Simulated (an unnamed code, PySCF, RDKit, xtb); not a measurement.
# C4H10AlFO: ranking a sample of isomers, part 2 of 2

Which of a sample of isomers of C4H10AlFO is the most stable in the gas at 298.15 K, and what are its properties? The sample is small against all isomers, and the most stable one of this formula need not be in it.

xtb, the unnamed code and PySCF; isolated molecules. The steps go on from the part before.

### Step 11. c073c at CCSD(T)/def2-SVP

input.yaml

```yaml
crystal:
  periodic: [false, false, false]
  atoms:
    - {symbol: C, position_ang: [-0.990539, 1.219814, -0.168370]}
    - {symbol: C, position_ang: [-0.303031, 1.820165, -1.392928]}
    - {symbol: C, position_ang: [1.036074, 1.084894, -1.496602]}
    - {symbol: C, position_ang: [0.763819, -0.207854, -0.755675]}
    - {symbol: Al, position_ang: [-0.155805, -0.608790, 2.130281]}
    - {symbol: F, position_ang: [-2.164873, 0.635594, -0.518412]}
    - {symbol: O, position_ang: [-0.111886, 0.223203, 0.303747]}
    - {symbol: H, position_ang: [-1.185828, 1.899341, 0.673194]}
    - {symbol: H, position_ang: [-0.949482, 1.618500, -2.259301]}
    - {symbol: H, position_ang: [-0.188757, 2.908142, -1.302233]}
    - {symbol: H, position_ang: [1.354020, 0.916383, -2.534350]}
    - {symbol: H, position_ang: [1.831524, 1.645592, -0.983291]}
    - {symbol: H, position_ang: [0.236595, -0.955695, -1.369401]}
    - {symbol: H, position_ang: [1.638487, -0.669355, -0.280105]}
    - {symbol: H, position_ang: [-0.908750, -1.997448, 1.872236]}
    - {symbol: H, position_ang: [1.435274, -0.683090, 2.344038]}
    - {symbol: H, position_ang: [-0.965291, 0.579568, 2.842138]}
basis:
  gaussian:
    orbitals: def2-SVP
correlation:
  method: ccsd_t
  frozen_orbitals: {O: 1, Al: 5, H: 0, F: 1, C: 1}
total_charge: 0
```

The run is started by

```sh
$ dft run input.yaml --threads 4 --pin off --max-ram 7830MiB --events-out events.jsonl --progress --plain --runs-dir runs
```

Log, cut to the lines that bear on the results:

```text
Warning: RAYON_NUM_THREADS=4 ignored (pool sized by the plan → 4); use --threads N
Functional definition: HF
  name "HF"
[...]
1517 factors; integrals over basis functions are off by at most 1.5e-3 eV
[...]
mean field -15597.07370706 eV, -573.1818866580 hartree, gradient 1.4e-6 eV, S^2 0.000000; 0 other end points of the search recorded, 0 dependent functions left out
11 core orbitals not correlated: weight in the atoms' cores, before any rotation towards them, 1.000 or more for the frozen orbitals, at most 0.000 for the correlated occupied ones
reference -15597.07370706 eV, -573.1818866580 hartree; 21, 21 occupied and 120, 120 virtual orbitals, 1517 factors
second order -27.15769039 eV of doubles, -0.00000000 eV of singles
cycle   1  -28.24006289 eV  change    -1.1e0 eV  update   1.1e-1
[...]
cycle   9  -29.13612458 eV  change   -1.1e-5 eV  update   1.4e-5
perturbative correction -0.77656866 eV, -0.0285383718 hartree
Total energy: -15626.98640030 eV, -574.2811578590 hartree
```

It took 35 s on 4 threads of Arm Neoverse V2, shared host; peak memory 1.5 GiB.

### Step 12. Putting it together

Energies in kcal/mol from c492a; G adds the thermal terms to the CCSD(T)/def2-SVP + MP2/def2-TZVPP - MP2/def2-SVP energy. The columns left of the relaxed level are at the tight-binding geometries.

```
label                   SMILES     spin  GFN2-xTB  HF/STO-3G  r2SCAN-D4/def2-SVP  PBE0-D3(BJ)/def2-SVP  HF/def2-SVP  MP2/def2-SVP  CCSD(T)/def2-SVP + MP2/def2-TZVPP - MP2/def2-SVP     G  share at equilibrium     T1
c492a    CC[C@H](C)[O][AlH][F]  singlet       0.0        0.0                 0.0                   0.0          0.0           0.0                                               0.0   0.0               100.0 %  0.012
c073c  F[C@@H]1CCC[O+]1[AlH3-]  singlet      73.8       33.4                84.3                  81.0         84.0          90.6                                              91.7  87.7               < 0.1 %  0.010
```

Lowest found: c492a, `CC[C@H](C)[O][AlH][F]`, a singlet. Bond lengths: C1–C2 1.519 Å, C2–C3 1.526 Å, C3–C4 1.520 Å, Al5–F6 1.667 Å, C3–O7 1.405 Å, Al5–O7 1.688 Å, C1–H8 1.102 Å, C1–H9 1.100 Å, C1–H10 1.101 Å, C2–H11 1.106 Å, C2–H12 1.103 Å, C3–H13 1.107 Å, C4–H14 1.103 Å, C4–H15 1.100 Å, C4–H16 1.101 Å, Al5–H17 1.565 Å. Some angles: C1–C2–C3 113.7°, C2–C3–C4 112.0°, C2–C3–O7 110.9°, C4–C3–O7 110.4°, F6–Al5–O7 119.7°, C3–O7–Al5 137.1°, C1–C2–H11 110.3°, C1–C2–H12 109.9°, C3–C2–H11 108.0°, C3–C2–H12 108.3°.

```xyz
17

C    -1.5580    0.0109   -0.5826
C    -0.4628    0.1433    0.4614
C     0.5395    1.2549    0.1624
C     1.6378    1.3285    1.2100
Al   -0.9970    3.5247    1.0465
F    -1.2655    3.1004    2.6357
O    -0.1096    2.4956    0.0456
H    -1.1381   -0.2224   -1.5740
H    -2.2687   -0.7873   -0.3220
H    -2.1271    0.9475   -0.6844
H    -0.9024    0.3371    1.4573
H     0.0898   -0.8073    0.5497
H     1.0016    1.0440   -0.8212
H     1.2035    1.5237    2.2046
H     2.3413    2.1400    0.9708
H     2.2053    0.3872    1.2635
H    -1.5651    4.8725    0.4894
```

### Step 13. Density, orbitals and dipole (PBE0/def2-SVPD)

input.yaml

```yaml
basis:
  gaussian: {orbitals: def2-SVPD}
crystal:
  periodic: [false, false, false]
  atoms:
    - {symbol: C, position_ang: [-1.558041, 0.010911, -0.582592]}
    - {symbol: C, position_ang: [-0.462811, 0.143291, 0.461375]}
    - {symbol: C, position_ang: [0.539479, 1.254923, 0.162438]}
    - {symbol: C, position_ang: [1.637775, 1.328539, 1.210009]}
    - {symbol: Al, position_ang: [-0.997002, 3.524721, 1.046528]}
    - {symbol: F, position_ang: [-1.265528, 3.100427, 2.635670]}
    - {symbol: O, position_ang: [-0.109619, 2.495578, 0.045580]}
    - {symbol: H, position_ang: [-1.138130, -0.222432, -1.573992]}
    - {symbol: H, position_ang: [-2.268740, -0.787291, -0.322044]}
    - {symbol: H, position_ang: [-2.127145, 0.947508, -0.684446]}
    - {symbol: H, position_ang: [-0.902413, 0.337070, 1.457262]}
    - {symbol: H, position_ang: [0.089794, -0.807309, 0.549750]}
    - {symbol: H, position_ang: [1.001566, 1.044000, -0.821225]}
    - {symbol: H, position_ang: [1.203532, 1.523745, 2.204597]}
    - {symbol: H, position_ang: [2.341292, 2.140008, 0.970802]}
    - {symbol: H, position_ang: [2.205333, 0.387194, 1.263457]}
    - {symbol: H, position_ang: [-1.565051, 4.872543, 0.489405]}
hamiltonian: {xc: {name: PBE0}}
output: {forces: true, orbitals: {seedname: orbitals}}
```

The run is started by

```sh
$ dft run input.yaml --threads 4 --pin off --max-ram 7830MiB --events-out events.jsonl --progress --plain --runs-dir runs
```

Log, cut to the lines that bear on the results:

```text
Warning: RAYON_NUM_THREADS=4 ignored (pool sized by the plan → 4); use --threads N
[... 2 set-up lines as earlier in the session ...]
[...]
1931 factors; their error is unknown
[...]
mean field -15654.17267655 eV, -575.2802350839 hartree, gradient 6.1e-5 eV, S^2 0.000000; 0 other end points of the search recorded, 0 dependent functions left out
[...]
reference -15654.17272240 eV, -575.2802367687 hartree; 32, 32 occupied and 198, 198 virtual orbitals, 1931 factors
[...]
Atom 12 at     1.001566     1.044000    -0.821225 Å, force    -0.028569     0.036049     0.039159 eV/Å
Atom 13 at     1.203532     1.523745     2.204597 Å, force     0.028765    -0.021868    -0.042671 eV/Å
Atom 14 at     2.341292     2.140008     0.970802 Å, force    -0.034483    -0.050994     0.004742 eV/Å
Atom 15 at     2.205333     0.387194     1.263457 Å, force    -0.032883     0.030224    -0.014889 eV/Å
Atom 16 at    -1.565051     4.872543     0.489405 Å, force     0.001026    -0.018005     0.023389 eV/Å
Dipole moment:     0.128469    -0.145345    -0.173900 e Å
```

Run time: 6.6 s. Hardware: 4 threads of Arm Neoverse V2, shared host; peak memory 0.82 GiB.

### Step 14. Electronic excitations (TD-PBE0/def2-SVPD)

An in-house driver calls PySCF's response routines at TD-PBE0/def2-SVPD; it has no typed input.

Log:

```text
coarse grid: 14344 points
cycle   1  E = -575.0339971098  dE =  3.786e-01  |g| = 8.953e-01  |ddm| = 5.886e+00
cycle   2  E = -574.7295059010  dE =  3.045e-01  |g| = 1.551e+00  |ddm| = 3.010e+00
cycle   3  E = -575.1880694450  dE = -4.586e-01  |g| = 1.521e-01  |ddm| = 1.867e+00
cycle   4  E = -575.1922742912  dE = -4.205e-03  |g| = 6.608e-02  |ddm| = 2.620e-01
cycle   5  E = -575.1930431906  dE = -7.689e-04  |g| = 2.011e-02  |ddm| = 8.331e-02
cycle   6  E = -575.1931154903  dE = -7.230e-05  |g| = 3.452e-03  |ddm| = 2.439e-02
cycle   7  E = -575.1931180711  dE = -2.581e-06  |g| = 4.037e-04  |ddm| = 6.290e-03
final grid: 133256 points
cycle   8  E = -575.2803032670  dE = -4.445e-05  |g| = 1.002e-02  |ddm| = 1.314e-01
cycle   9  E = -575.2802827340  dE =  2.053e-05  |g| = 1.441e-02  |ddm| = 2.928e-02
cycle  10  E = -575.2803250893  dE = -4.236e-05  |g| = 1.702e-03  |ddm| = 1.650e-02
cycle  11  E = -575.2803257196  dE = -6.303e-07  |g| = 2.385e-04  |ddm| = 2.150e-03
cycle  12  E = -575.2803257306  dE = -1.099e-08  |g| = 9.339e-05  |ddm| = 5.008e-04
cycle  13  E = -575.2803257322  dE = -1.559e-09  |g| = 3.222e-05  |ddm| = 1.581e-04
cycle  14  E = -575.2803257323  dE = -1.863e-10  |g| = 7.468e-06  |ddm| = 5.044e-05
converged SCF energy = -575.2803257323

Static polarisability (au): isotropic 77.053, principal 68.819 78.663 83.678

Singlet excitations
state   eV       nm        f      main configurations
  1   6.4558    192.1   0.00199   H->L 0.62, H-1->L 0.36
  2   6.6543    186.3   0.03386   H-1->L 0.54, H->L 0.28, H-1->L+1 0.09
  3   6.8115    182.0   0.01827   H->L+1 0.70, H-1->L+1 0.25
  4   7.0145    176.8   0.05845   H-1->L+1 0.62, H->L+1 0.19
  5   7.7769    159.4   0.08343   H-2->L 0.65, H-3->L 0.30
  6   8.0278    154.4   0.03596   H->L+2 0.89
  7   8.0811    153.4   0.00946   H-3->L 0.55, H-2->L 0.28, H-2->L+1 0.12
  8   8.1226    152.6   0.04297   H-1->L+2 0.85

Triplet excitations (Tamm-Dancoff, eV): 6.0837 6.3228 6.5745
```

The roots found:

```
excited state  energy (eV)  strength
            1        6.456    0.0020
            2        6.654    0.0339
            3        6.811    0.0183
            4        7.014    0.0585
            5        7.777    0.0834
            6        8.028    0.0360
            7        8.081    0.0095
            8        8.123    0.0430
```

### Step 15. NMR shieldings (GIAO PBE0/pcSseg-1)

An in-house driver calls PySCF's response routines at GIAO PBE0/pcSseg-1; it has no typed input.

Log:

```text
coarse grid: 14344 points
cycle   1  E = -575.3109621946  dE =  4.410e-01  |g| = 9.518e-01  |ddm| = 3.474e+00
cycle   2  E = -575.0185436232  dE =  2.924e-01  |g| = 1.591e+00  |ddm| = 1.684e+00
cycle   3  E = -575.4731116843  dE = -4.546e-01  |g| = 1.614e-01  |ddm| = 1.170e+00
cycle   4  E = -575.4776669780  dE = -4.555e-03  |g| = 6.762e-02  |ddm| = 1.509e-01
cycle   5  E = -575.4783929838  dE = -7.260e-04  |g| = 1.885e-02  |ddm| = 4.630e-02
cycle   6  E = -575.4784512894  dE = -5.831e-05  |g| = 3.991e-03  |ddm| = 1.288e-02
cycle   7  E = -575.4784545135  dE = -3.224e-06  |g| = 4.415e-04  |ddm| = 2.693e-03
final grid: 133256 points
cycle   8  E = -575.5376497041  dE = -4.107e-05  |g| = 1.118e-02  |ddm| = 2.707e-02
cycle   9  E = -575.5376241895  dE =  2.551e-05  |g| = 1.629e-02  |ddm| = 1.773e-02
cycle  10  E = -575.5376750014  dE = -5.081e-05  |g| = 1.810e-03  |ddm| = 1.064e-02
cycle  11  E = -575.5376756898  dE = -6.885e-07  |g| = 1.952e-04  |ddm| = 1.438e-03
cycle  12  E = -575.5376756964  dE = -6.593e-09  |g| = 8.561e-05  |ddm| = 2.322e-04
cycle  13  E = -575.5376756976  dE = -1.210e-09  |g| = 2.943e-05  |ddm| = 6.874e-05
cycle  14  E = -575.5376756978  dE = -1.378e-10  |g| = 6.352e-06  |ddm| = 2.033e-05
converged SCF energy = -575.5376756978

GIAO shielding tensors (ppm)
atom      isotropic    diamagn.    paramagn.     s11        s22        s33       span
  0 C      171.556     247.031     -75.475    159.461    170.145    185.062     25.601
  1 C      147.577     250.247    -102.670    135.093    138.897    168.741     33.648
  2 C      111.403     244.264    -132.861     89.463    101.655    143.092     53.629
  3 C      155.203     247.954     -92.752    131.143    149.318    185.147     54.004
  4 Al     457.686     794.610    -336.924    395.070    446.385    531.603    136.533
  5 F      323.585     469.069    -145.485    239.970    311.979    418.805    178.834
  6 O      234.918     394.493    -159.575    160.870    231.266    312.618    151.748
  7 H       30.409      30.481      -0.071     26.255     27.759     37.214     10.959
  8 H       30.173      29.604       0.568     25.713     27.329     37.476     11.763
  9 H       30.036      30.486      -0.450     25.022     30.574     34.512      9.491
 10 H       30.099      33.430      -3.331     26.982     29.772     33.542      6.559
 11 H       29.956      33.341      -3.384     24.705     29.821     35.343     10.638
 12 H       27.695      31.578      -3.883     25.069     25.840     32.177      7.108
 13 H       30.027      30.351      -0.324     26.996     29.527     33.558      6.562
 14 H       29.756      28.380       1.376     26.315     27.272     35.680      9.364
 15 H       30.167      29.955       0.212     25.845     27.768     36.888     11.043
 16 H       27.260      27.486      -0.226     23.340     24.525     33.916     10.577
```

Isotropic shieldings, averaged over atoms that the bond graph makes equivalent (absolute, not shifts):

```
        atoms  shielding (ppm)
           C1            171.6
           C2            147.6
           C3            111.4
           C4            155.2
          Al5            457.7
           F6            323.6
           O7            234.9
  H8, H9, H10            30.21
     H11, H12            30.03
          H13            27.70
H14, H15, H16            29.98
          H17            27.26
```

### Step 16. The cation at the same geometry (PBE0/def2-SVPD)

Edit input.yaml of step 13 so:

```diff
@@ -1,3 +1 @@
-basis:
-  gaussian: {orbitals: def2-SVPD}
 crystal:
@@ -22,3 +20,10 @@
     - {symbol: H, position_ang: [-1.565051, 4.872543, 0.489405]}
-hamiltonian: {xc: {name: PBE0}}
-output: {forces: true, orbitals: {seedname: orbitals}}
+basis:
+  gaussian:
+    orbitals: def2-SVPD
+total_charge: 1
+magnetization:
+  spin_polarized: true
+  initial_magnetization: 1
+hamiltonian:
+  xc: {name: PBE0}
```

The run is started by

```sh
$ dft run input.yaml --threads 4 --pin off --max-ram 7830MiB --events-out events.jsonl --progress --plain --runs-dir runs
```

Log, cut to the lines that bear on the results:

```text
Warning: RAYON_NUM_THREADS=4 ignored (pool sized by the plan → 4); use --threads N
[... 2 set-up lines as earlier in the session ...]
[...]
1931 factors; their error is unknown
[...]
mean field -15643.95874108 eV, -574.9048798786 hartree, gradient 6.6e-6 eV, S^2 0.754419; 7 other end points of the search recorded, 0 dependent functions left out
reference -15643.95878496 eV, -574.9048814910 hartree; 32, 31 occupied and 198, 199 virtual orbitals, 1931 factors
Total energy: -15643.95878496 eV, -574.9048814910 hartree
```

Run time: 30 s. Hardware: 4 threads of Arm Neoverse V2, shared host; peak memory 1.5 GiB.

Difference from the parent: 10.21 eV.

### Step 17. The anion at the same geometry (PBE0/def2-SVPD)

Edit input.yaml of step 16 so:

```diff
@@ -23,3 +23,3 @@
     orbitals: def2-SVPD
-total_charge: 1
+total_charge: -1
 magnetization:
@@ -28,2 +28,4 @@
 hamiltonian:
-  xc: {name: PBE0}
+  xc: pbe0
+scf:
+  lower_state_search: "off"
```

The run is started by

```sh
$ dft run input.yaml --threads 4 --pin off --max-ram 7830MiB --events-out events.jsonl --progress --plain --runs-dir runs
```

Log, cut to the lines that bear on the results:

```text
Warning: RAYON_NUM_THREADS=4 ignored (pool sized by the plan → 4); use --threads N
[... 2 set-up lines as earlier in the session ...]
[...]
1931 factors; their error is unknown
[...]
mean field -15653.29201948 eV, -575.2478715336 hartree, gradient 8.5e-6 eV, S^2 0.750869; 0 other end points of the search recorded, 0 dependent functions left out
reference -15653.29207008 eV, -575.2478733930 hartree; 33, 32 occupied and 197, 198 virtual orbitals, 1931 factors
Total energy: -15653.29207008 eV, -575.2478733930 hartree
Checks for a lower state left out: stability, starts, cluster_reference, orbital_swaps, neighbouring_geometries, increment
```

Wall time 8.7 s (4 threads of Arm Neoverse V2, shared host); peak memory 0.91 GiB.

Parent less the species with the added electron: -0.88 eV. The extra electron isn't bound at this geometry, so the number measures the basis, not the molecule.

### Step 18. The triplet at the same geometry (PBE0/def2-SVPD)

Edit input.yaml of step 17 so:

```diff
@@ -23,9 +23,6 @@
     orbitals: def2-SVPD
-total_charge: -1
 magnetization:
   spin_polarized: true
-  initial_magnetization: 1
+  initial_magnetization: 2
 hamiltonian:
-  xc: pbe0
-scf:
-  lower_state_search: "off"
+  xc: {name: PBE0}
```

The run is started by

```sh
$ dft run input.yaml --threads 4 --pin off --max-ram 7830MiB --events-out events.jsonl --progress --plain --runs-dir runs
```

Log, cut to the lines that bear on the results:

```text
Warning: RAYON_NUM_THREADS=4 ignored (pool sized by the plan → 4); use --threads N
[... 2 set-up lines as earlier in the session ...]
[...]
1931 factors; their error is unknown
[...]
mean field -15647.82275609 eV, -575.0468798111 hartree, gradient 6.8e-6 eV, S^2 2.006764; 7 other end points of the search recorded, 0 dependent functions left out
reference -15647.82280409 eV, -575.0468815751 hartree; 33, 31 occupied and 197, 199 virtual orbitals, 1931 factors
Total energy: -15647.82280409 eV, -575.0468815751 hartree
```

It took 45 s on 4 threads of Arm Neoverse V2, shared host; peak memory 1.5 GiB.

It lies 6.35 eV above the singlet.

### Step 19. What came out

What follows sums up all 2 parts.

```
                                           quantity                                                                    value
                             lowest structure found                                           CC[C@H](C)[O][AlH][F], singlet
                                      next finalist              F[C@@H]1CCC[O+]1[AlH3-], singlet, 87.7 kcal/mol higher in G
          share at equilibrium, among the finalists                                                                  100.0 %
                                             funnel  14 starts, 14 minima at GFN2-xTB, 6 screening runs, 3 relaxed, 2 ranked
                     dipole moment (PBE0/def2-SVPD)                                                                   1.25 D
                       HOMO energy (PBE0/def2-SVPD)                                                                 -8.27 eV
                       LUMO energy (PBE0/def2-SVPD)                                                                 -0.55 eV
                     HOMO–LUMO gap (PBE0/def2-SVPD)                                                                  7.72 eV
              lowest excitation (TD-PBE0/def2-SVPD)                                                      6.46 eV (f = 0.002)
       strongest of the states computed, same level                                                      7.78 eV (f = 0.083)
lowest triplet excitation, same level, Tamm-Dancoff                                                                  6.08 eV
                         vertical ionisation energy                                                                 10.21 eV
                         vertical electron affinity                       -0.88 eV (unbound: the value depends on the basis)
                      vertical triplet less singlet                                                                 +6.35 eV
```

In words: `CC[C@H](C)[O][AlH][F]` comes out lowest. Among the finalists first place is clear (87.7 kcal/mol); structures outside the list aren't covered. GFN2-xTB, HF/STO-3G, r2SCAN-D4/def2-SVP, PBE0-D3(BJ)/def2-SVP, HF/def2-SVP and MP2/def2-SVP already put its bonding pattern lowest among the structures in one piece. 2 minima inside the window were never screened. Lowest found is not proven lowest: the search is finite, and each finalist counts with one conformer. Only 4 drawn patterns were tried, so whole families of isomers are missing, and the result ranks this sample alone. The lowest isomer need not be the one that is made and kept in a bottle, which depends on barriers.
